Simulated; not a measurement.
Working through a rigid torsion scan of C2H5FTe, SMILES CC(F)[TeH]

Program: an electronic-structure code, Python API.

Interactive session:
```pycon
>>> from dataclasses import dataclass
>>> import dft
>>> from ase import Atoms
>>> @dataclass
... class Options:
...     basis_set: str = "def2-SVP"
...     functional: str = "cam_b3lyp"
...     force_tol: float = 0.02
...
>>> settings = Options()
>>> atoms = Atoms(["C", "C", "F", "Te", "H", "H", "H", "H", "H"], positions=[
...     [0.5754, 0.5189, -0.5701],
...     [0.0642, -0.7313, 0.075],
...     [0.1195, -1.7672, -0.8449],
...     [-1.8889, -0.5314, 0.7433],
...     [-0.1162, 0.7902, -1.4727],
...     [0.4733, 1.4163, 0.1447],
...     [1.6036, 0.459, -0.9235],
...     [0.7546, -0.9369, 0.9422],
...     [-1.4971, 0.7361, 1.8889],
... ])
>>> # relax first, so that the scan starts from a minimum
>>> first = (
...     dft.Crystal.molecule_from_ase(atoms).calculation()
...     .basis(gaussian=settings.basis_set)
...     .functional(settings.functional)
...     .relax(force_tolerance=settings.force_tol, max_steps=80)
... )
>>> atoms.positions = first.run(threads=1).report["positions_ang"]
>>> start = atoms.get_dihedral(2, 1, 0, 4)
>>> energies = {}
>>> for turn in range(0, 121, 20):
...     turned = atoms.copy()
...     turned.set_dihedral(2, 1, 0, 4, start + turn, indices=[0, 4, 5, 6])
...     setup = dft.Crystal.molecule_from_ase(turned).calculation()
...     setup = setup.basis(gaussian=settings.basis_set).functional(settings.functional)
...     energies[round((start + turn) % 360)] = setup.run(threads=1).report["free_energy_ev"]
...
>>> floor = min(energies.values())
>>> print("dihedral F2-C1-C0-H4 (deg)   E - E(min) (kJ/mol)")
dihedral F2-C1-C0-H4 (deg)   E - E(min) (kJ/mol)
>>> for angle, e in sorted(energies.items()):
...     print(f"{angle:8d} {96.485332 * (e - floor):14.3f}  " + "#" * int(30 * (e - floor) / max(max(energies.values()) - floor, 1e-9)))
...
      60          0.000
      80          4.381  #######
     100         13.314  ######################
     120         17.835  ##############################
     140         13.208  ######################
     160          4.325  #######
     180          0.309
```

What to keep in mind:
- The scan is rigid and the energies are electronic, in a modest basis. With rigid groups the curve can differ much from the relaxed path, the start wasn't checked as a minimum of this torsion, and equivalent turns needn't return to the same energy.
- def2 sets replace the cores of elements past krypton by effective core potentials.
- By the engine's processor time: 53 s on 1 thread of Intel(R) Xeon(R) Processor @ 2.30GHz, with other jobs on the host, peak memory 0.36 GiB.
